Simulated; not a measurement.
# InP3: one candidate of a structure search, part 2 of 2

Where does this trial cell of InP3 go when cell and atoms are let free?

DFT PBE, scalar-relativistic, plane waves, PAW. Earlier steps stand in the parts before.

## 4. Coarse relaxation, continued

The end of the coarse run is made exact in the group found at a tolerance of 0.06 Å and reduced to its primitive cell.

Input file input.yaml:

```yaml
crystal:
  lattice:
    - [4.8213189117, 0.0, 0.0]
    - [-2.4106594559, 4.1753846573, 0.0]
    - [0.0, 0.0, 5.0435333478]
  atoms:
    - { symbol: In, position: [0.0, 0.0, 0.0] }
    - { symbol: P, position: [0.3333333333, 0.6666666667, 0.0] }
    - { symbol: P, position: [0.6666666667, 0.3333333333, 0.0] }
    - { symbol: P, position: [0.0, 0.0, 0.5] }
basis:
  ecutwfc: 420
kpoints:
  mp_grid: { grid: [6, 6, 4] }
hamiltonian:
  xc: pbe
scf:
  occupations: { method: gaussian, width: 0.1 }
  lower_state_search: "off"
output:
  forces: true
  stress: true
  eigenvalues: true
relax:
  adjacent_minimum: "off"
  f_tol: 0.04
  max_steps: 70
  cell: { stress_tol: 0.4 }
```

Started as:

```bash
> dft run input.yaml --threads 1 --pin off --max-ram 2560MiB --backend cpu --events-out ev --progress --plain --runs-dir out
```

The program printed, cut to the lines that bear on the results:

```text
[...]
relax step   3: F+E_penalty+E_count = -7860.24720960 eV  Δ(F+E_penalty+E_count) = +2.318e-4 eV  max|allowed force component| = 6.476e-17 eV/Å  Δτ_max = 0.0000 Å  P = +0.266 GPa  Ω = 100.018 Å³  stress off target by 3.28e-1 GPa  SCF on the basis re-selected at this cell (its energy is not [...]
SCF converged after 6 iterations
Free energy (F): -7860.247210 eV
[...]
E sigma→0 (E₀):  -7860.240925 eV
Entropy (-TS):   -0.012570 eV (-3.142 meV/atom)
Fermi energy:    5.470475 eV
[...]
--- Forces (eV/Å), atoms counted from 1 ---
  atom   1  In     0.00000000    -0.00000000     0.00000000
  atom   2  P     -0.00000000     0.00000000     0.00000000
  atom   3  P     -0.00000000    -0.00000000     0.00000000
  atom   4  P      0.00000000     0.00000000     0.00000000
[...]
--- Stress (GPa, compression-positive) ---
[...]
  P = ⅓ Tr σ = 0.2660 GPa (2.660 kbar)
--- Band table (eV; the first three rows and the last of 21) ---
  k-point 0: bands = ["-9.3200", "-9.0495", "-9.0495", "-8.8923", "-8.8923", "-7.1225", "-3.0637", "-1.6959", "1.2160", "2.3454", "2.3454", "3.0120", "3.0120", "4.9385", "5.1698", "6.3887", "6.3887", "6.7765"]
[...]
--- Relaxed structure (2 steps of the walk, 2 accepted, 1 SCFs on fresh bases) ---
  F+E_penalty+E_count = -7860.24720960 eV   max|allowed force component| = 6.476e-17 eV/Å   (the final SCF, on the basis selected at the relaxed cell)
  cell:  # Å, volume = 100.0178 Å³
    - [4.7832264410735625, 2.8639419489978857e-11, 0.0]
    - [-2.3916132205615837, 4.1423956100088155, 0.0]
    - [0.0, 0.0, 5.0478326185870275]
  atoms:
    - { symbol: In, position: [5.841123511705569e-35, 7.687634802786138e-35, 0.0] }
    - { symbol: P, position: [0.3333333333333333, 0.6666666666666669, 0.0] }
    - { symbol: P, position: [0.6666666666666669, 0.3333333333333334, 0.0] }
    - { symbol: P, position: [2.7660695905537e-35, 1.5375269605461796e-35, 0.5] }
```

Wall time 6.7 s (1 thread of Intel Xeon Platinum 8488C (Sapphire Rapids), shared host); peak memory 0.41 GiB.

## 5. Relaxation on the finer mesh

The end of the coarse run is made exact in the group found at a tolerance of 0.06 Å and reduced to its primitive cell.

Input file input.yaml:

```yaml
crystal:
  lattice:
    - [4.7832264411, 0.0, 0.0]
    - [-2.3916132205, 4.14239561, 0.0]
    - [0.0, 0.0, 5.0478326186]
  atoms:
    - { symbol: In, position: [0.0, 0.0, 0.0] }
    - { symbol: P, position: [0.3333333333, 0.6666666667, 0.0] }
    - { symbol: P, position: [0.6666666667, 0.3333333333, 0.0] }
    - { symbol: P, position: [0.0, 0.0, 0.5] }
basis:
  ecutwfc: 420
kpoints:
  mp_grid: { grid: [12, 12, 10] }
hamiltonian:
  xc: pbe
scf:
  occupations: { method: gaussian, width: 0.1 }
output:
  forces: true
  stress: true
  eigenvalues: true
relax:
  adjacent_minimum: "off"
  f_tol: 0.01
  max_steps: 80
  cell: { stress_tol: 0.05 }
```

Started as:

```bash
> dft run input.yaml --threads 1 --pin off --max-ram 2560MiB --backend cpu --events-out ev --progress --plain --runs-dir out
```

The program printed, cut to the lines that bear on the results:

```text
Warning: RAYON_NUM_THREADS=1 ignored (pool sized by the plan → 1); use --threads N
[...]
Pseudopotentials: kind: paw
Pseudopotential: In, paw, valence charge 13, recommended cutoff 420 eV (normal), In.paw
Pseudopotential: P, paw, valence charge 5, recommended cutoff 420 eV (normal), P.paw
Functional definition: PBE
[...]
Crystal: 4 atoms, lattice volume = 100.018 Å³
Basis set: ecut = 420 eV, 1955 PW (Γ), exchange–correlation on 64×64×72 points (8 copies of the dense FFT grid, shifted against one another)
Bands: 18, of which v1, the nominal top of the filled ones, is band 14 counted from 1 (13 counted from 0)
Symmetry: 24 space group operations
Space group: P6/mmm (ITA 191), of the structure as read, at distance tolerance 4.6e-5 Å
k-points: 114 of 1440
[...]
SCF iter   1: F=—  HF=-7860.208019 eV  |F-HF|=—  |Δ(HF+E_count)|=         —  Δρ=1.46e-3  dr2=3.23e-3  ethr=1.77e-3  ⟨swp⟩=7.3  Hψ=12359  notcnv=0
[...]
       -0.000000      -0.000000       0.032262
  P = ⅓ Tr σ = -0.0053 GPa (-0.053 kbar)
--- Band table (eV; the first three rows and the last of 114) ---
  k-point 0: bands = ["-9.3889", "-9.1381", "-9.1381", "-8.9815", "-8.9815", "-7.1678", "-3.1909", "-1.8277", "1.1491", "2.2607", "2.2607", "2.9407", "2.9407", "4.7778", "5.0562", "6.2490", "6.2490", "6.6353"]
[...]
--- Relaxed structure (3 steps of the walk, 3 accepted, 1 SCFs on fresh bases) ---
  F+E_penalty+E_count = -7860.21066952 eV   max|allowed force component| = 2.035e-16 eV/Å   (the final SCF, on the basis selected at the relaxed cell)
  cell:  # Å, volume = 101.2073 Å³
    - [4.796871465700687, -2.8949894780962075e-11, 0.0]
    - [-2.3984357328252726, 4.154212547999965, 0.0]
    - [0.0, 0.0, 5.078847371178514]
  atoms:
    - { symbol: In, position: [3.9184501602981403e-35, 4.649314371934498e-35, 0.0] }
    - { symbol: P, position: [0.3333333333333334, 0.6666666666666667, 0.0] }
    - { symbol: P, position: [0.6666666666666667, 0.33333333333333326, 0.0] }
    - { symbol: P, position: [4.925056249368084e-35, 4.649314371941513e-35, 0.5] }
```

Wall time 41 s (1 thread of Intel Xeon Platinum 8488C (Sapphire Rapids), shared host); peak memory 0.52 GiB.

Step by step:

| step | E - E(step 1) (eV/cell) | largest force component (eV/Å) | pressure (GPa) | volume (Å³) |
| --- | --- | --- | --- | --- |
| 1 | 0.0000 | 0.0000 | 0.60 | 100.02 |
| 2 | -0.0021 | 0.0000 | -0.11 | 101.41 |
| 3 | -0.0023 | 0.0000 | -0.01 | 101.21 |
| 4 | -0.0025 | 0.0000 | -0.01 | 101.21 |

Step 1 is the start. Step 4 repeats the geometry before it on a plane-wave basis chosen anew for that cell, so its energy need not be comparable with the rows above.

|  | before | after | change |
| --- | --- | --- | --- |
| a (Å) | 4.783 | 4.797 | +0.3 % |
| b (Å) | 4.783 | 4.797 | +0.3 % |
| c (Å) | 5.048 | 5.079 | +0.6 % |
| volume (Å³/atom) | 25.00 | 25.30 | +1.2 % |
| shortest distance (Å) | 2.524 | 2.539 | +0.6 % |
| space group (0.01 Å) | P6/mmm | P6/mmm | same |

The run keeps the 24 symmetry operations of the start, so it could not have lowered the symmetry.

## 6. Summary of results

The summary covers parts 1 to 2. Changes of volume or cell count from the first structure of part 1.

| quantity | value |
| --- | --- |
| symmetry at the end (tolerance 0.05 Å) | space group P6/mmm (No. 191) |
| conventional cell | a = 4.797 Å, b = 4.797 Å, c = 5.079 Å, α = 90.00°, β = 90.00°, γ = 120.00° |
| volume | 25.30 Å³/atom |
| energy over the elements, black P | +1.17 eV/atom |
| gap on the mesh | none (metal) |

In words: The space group P6/mmm (No. 191) is kept, and the volume per atom grows by 13.6 % from the first guess. With a positive formation energy it can't be a ground state. No finished test with a distortion of lower symmetry is shown, so the end may be a saddle point.
